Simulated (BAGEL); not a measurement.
**GaH2BrO (SMILES [OH][GaH][Br]): B3LYP/cc-pVDZ (density fitting with qzvpp-jkfit)**

What is the energy change on altering one bond length of GaH2BrO at B3LYP/cc-pVDZ (density fitting with qzvpp-jkfit)? 

The calculation is run with BAGEL 1.2.2.

2 further runs of the same task are left out: 2 that didn't finish.

## (1) The structure to begin with

GaH2BrO has 5 atoms, charge 0, and is taken as a singlet. SMILES: `[OH][GaH][Br]`. The coordinates come from a PBE0-D4/def2-TZVP relaxation. This is one conformer, not always the lowest.

Bond lengths: O1–Ga2 1.773 Å, Ga2–Br3 2.291 Å, O1–H4 0.960 Å, Ga2–H5 1.543 Å. Angles: O1–Ga2–Br3 115.4°, O1–Ga2–H5 121.9°, Br3–Ga2–H5 122.8°, Ga2–O1–H4 113.6°.

## (2) A single-point energy at B3LYP/cc-pVDZ (density fitting with qzvpp-jkfit)

The input, input.json:

```json
{ "bagel" : [

{
  "title" : "molecule",
  "basis" : "cc-pvdz.json",
  "df_basis" : "qzvpp-jkfit",
  "angstrom" : "true",
  "geometry" : [
    { "atom" : "O", "xyz" : [   -1.233600,    0.320100,   -0.518600 ] },
    { "atom" : "Ga", "xyz" : [    0.427000,    0.307100,    0.101700 ] },
    { "atom" : "Br", "xyz" : [    1.237800,   -1.751700,    0.693600 ] },
    { "atom" : "H", "xyz" : [   -1.639900,   -0.549700,   -0.547500 ] },
    { "atom" : "H", "xyz" : [    1.258700,    1.600500,    0.229300 ] }
  ]
},
{ "title" : "ks", "xc_func" : "b3lyp" },
{ "title" : "print", "file" : "orbitals.molden", "orbitals" : "true" }

]}
```

The basis set cc-pVDZ is read from a file made from the Basis Set Exchange's data (not shown).

The run is started by

```sh
$ BAGEL_NUM_THREADS=1 BAGEL input.json > input.out
```

Output:

```text
* using 1 threads per process

  ===============================================================
  ===============================================================

  *** Geometry ***

  { "atom" : "O", "xyz" : [     -2.331166,      0.604901,     -0.980012 ] },
  { "atom" : "Ga", "xyz" : [      0.806913,      0.580335,      0.192185 ] },
  { "atom" : "Br", "xyz" : [      2.339103,     -3.310233,      1.310714 ] },
  { "atom" : "H", "xyz" : [     -3.098962,     -1.038782,     -1.034625 ] },
  { "atom" : "H", "xyz" : [      2.378598,      3.024507,      0.433314 ] },

  Number of auxiliary basis functions:      645

  Since a DF basis is specified, we compute 2- and 3-index integrals:
    o Being stored without compression. Storage requirement is 0.031 GB

  Number of basis functions:       78
  Number of electrons      :       76

    * METHOD: MOLECULE                             0.48

  *** Kohn-Sham DFT ***

    * Removing 7795 points whose weight is below 1.00e-10
    * Grid points: 66735

  === Nuclear Repulsion ===
   402.3811927057

       - DIIS with orbital gradients will be used.

  === KS iteration (b3lyp / cc-pvdz.json) ===
      0      -4538.49177236          0.07720115           0.40
      1      -4267.85283915          0.34421375           0.38
      2      -4525.05775539          0.05725998           0.38
      3      -4345.64816312          0.28564629           0.38
      4      -4345.16469179          0.28547928           0.38
      5      -4343.39783572          0.28385428           0.38
      6      -4354.60153885          0.28721381           0.38
      7      -4341.89521781          0.27863110           0.38
      8      -4441.50902985          0.13409471           0.38
      9      -4555.31390478          0.08575503           0.38
     10      -4571.91615512          0.07197887           0.38
     11      -4575.09667340          0.02440285           0.38
     12      -4575.38874305          0.01630302           0.37
     13      -4575.50482156          0.00493237           0.38
     14      -4575.53191084          0.00166799           0.37
     15      -4575.53458033          0.00040119           0.38
     16      -4575.53467727          0.00006145           0.37
     17      -4575.53467984          0.00001566           0.38
     18      -4575.53467992          0.00001002           0.38
     19      -4575.53467998          0.00000190           0.37
     20      -4575.53467998          0.00000042           0.38
     21      -4575.53467998          0.00000009           0.38
     22      -4575.53467998          0.00000002           0.38
     23      -4575.53467998          0.00000001           0.38
    * SCF iteration converged.

    * Permanent dipole moment:
           (    0.075022,    -0.099360,     0.041969) a.u.

    * METHOD: KS                                   9.46

    * METHOD: PRINT                                0.02

  ===============================================================
```

It took 10 s on 1 thread of Arm Neoverse V1, shared host; peak memory 0.33 GiB.

## (3) The distorted shape at the same level

The input, input.json:

```json
{ "bagel": [

{
  "title": "molecule",
  "basis": "cc-pvdz.json",
  "df_basis": "qzvpp-jkfit",
  "angstrom": "true",
  "geometry": [
    { "atom": "O", "xyz": [      -1.898947,      -0.714600,      -0.620678 ] },
    { "atom": "Ga", "xyz": [      -0.238347,      -0.727600,      -0.000378 ] },
    { "atom": "Br", "xyz": [       0.572453,      -2.786400,       0.591522 ] },
    { "atom": "H", "xyz": [      -2.305247,      -1.584400,      -0.649578 ] },
    { "atom": "H", "xyz": [       1.258700,       1.600500,       0.229300 ] }
  ]
},

{
  "title": "ks",
  "xc_func": "b3lyp"
},

{
  "title": "print",
  "file": "orbitals.molden",
  "orbitals": "true"
}

]}
```

The basis set cc-pVDZ is read from a file made from the Basis Set Exchange's data (not shown).

The run is started by

```sh
$ BAGEL_NUM_THREADS=1 BAGEL input.json > input.out
```

Output:

```text
* using 1 threads per process

  ===============================================================
  ===============================================================

  *** Geometry ***

  { "atom" : "O", "xyz" : [     -3.588490,     -1.350398,     -1.172911 ] },
  { "atom" : "Ga", "xyz" : [     -0.450411,     -1.374965,     -0.000714 ] },
  { "atom" : "Br", "xyz" : [      1.081779,     -5.265533,      1.117815 ] },
  { "atom" : "H", "xyz" : [     -4.356285,     -2.994082,     -1.227525 ] },
  { "atom" : "H", "xyz" : [      2.378598,      3.024507,      0.433314 ] },

  Number of auxiliary basis functions:      645

  Since a DF basis is specified, we compute 2- and 3-index integrals:
    o Being stored without compression. Storage requirement is 0.031 GB

  Number of basis functions:       78
  Number of electrons      :       76

    * METHOD: MOLECULE                             0.49

  *** Kohn-Sham DFT ***

    * Removing 7166 points whose weight is below 1.00e-10
    * Grid points: 67364

  === Nuclear Repulsion ===
   395.9031912916

       - DIIS with orbital gradients will be used.

  === KS iteration (b3lyp / cc-pvdz.json) ===
      0      -4538.59187547          0.07229589           0.44
      1      -4264.04943760          0.32738667           0.40
      2      -4525.56819908          0.05926051           0.40
      3      -4341.67038949          0.27954012           0.39
      4      -4341.69714517          0.27956562           0.39
      5      -4339.50605547          0.27658536           0.39
      6      -4351.86687967          0.28651881           0.39
      7      -4344.95749793          0.28184336           0.41
      8      -4441.43347684          0.14496604           0.39
      9      -4557.38748719          0.07828918           0.39
     10      -4560.70806780          0.13454803           0.39
     11      -4573.55961746          0.04299237           0.40
     12      -4573.46590357          0.04338553           0.39
     13      -4575.24266321          0.01595837           0.40
     14      -4575.35812617          0.00787033           0.39
     15      -4575.39712468          0.00525839           0.39
     16      -4575.40782450          0.00363209           0.38
     17      -4575.42561489          0.00094140           0.39
     18      -4575.42631805          0.00025610           0.39
     19      -4575.42636733          0.00005414           0.39
     20      -4575.42636947          0.00000796           0.39
     21      -4575.42636950          0.00000425           0.39
     22      -4575.42636949          0.00000387           0.39
     23      -4575.42636951          0.00000107           0.38
     24      -4575.42636951          0.00000018           0.39
     25      -4575.42636951          0.00000012           0.40
     26      -4575.42636951          0.00000003           0.40
     27      -4575.42636951          0.00000001           0.39
    * SCF iteration converged.

    * Permanent dipole moment:
           (    0.355981,     0.520307,     0.059346) a.u.

    * METHOD: KS                                  11.40

    * METHOD: PRINT                                0.02

  ===============================================================
```

Wall time 12 s (1 thread of Arm Neoverse V1, shared host); peak memory 0.33 GiB.

## (4) Results

Level: B3LYP/cc-pVDZ (density fitting with qzvpp-jkfit).

```
                                                          quantity           value
                                         first shape: total energy  -4575.53468 Eh
                                        first shape: dipole moment          0.33 D
                                          first shape: HOMO energy        -8.00 eV
                                          first shape: LUMO energy        -1.32 eV
                                        first shape: HOMO–LUMO gap         6.68 eV
                                     distorted shape: total energy  -4575.42637 Eh
                                    distorted shape: dipole moment          1.61 D
                                      distorted shape: HOMO energy        -7.27 eV
                                      distorted shape: LUMO energy        -3.90 eV
                                    distorted shape: HOMO–LUMO gap         3.37 eV
energy change with the Ga2–H5 bond stretched from 1.543 to 2.777 Å        2.947 eV
```

In words: With the Ga2–H5 bond stretched from 1.543 to 2.777 Å the energy rises by 2.95 eV (68 kcal/mol). The first shape isn't relaxed at this level, so the change isn't measured from a minimum.
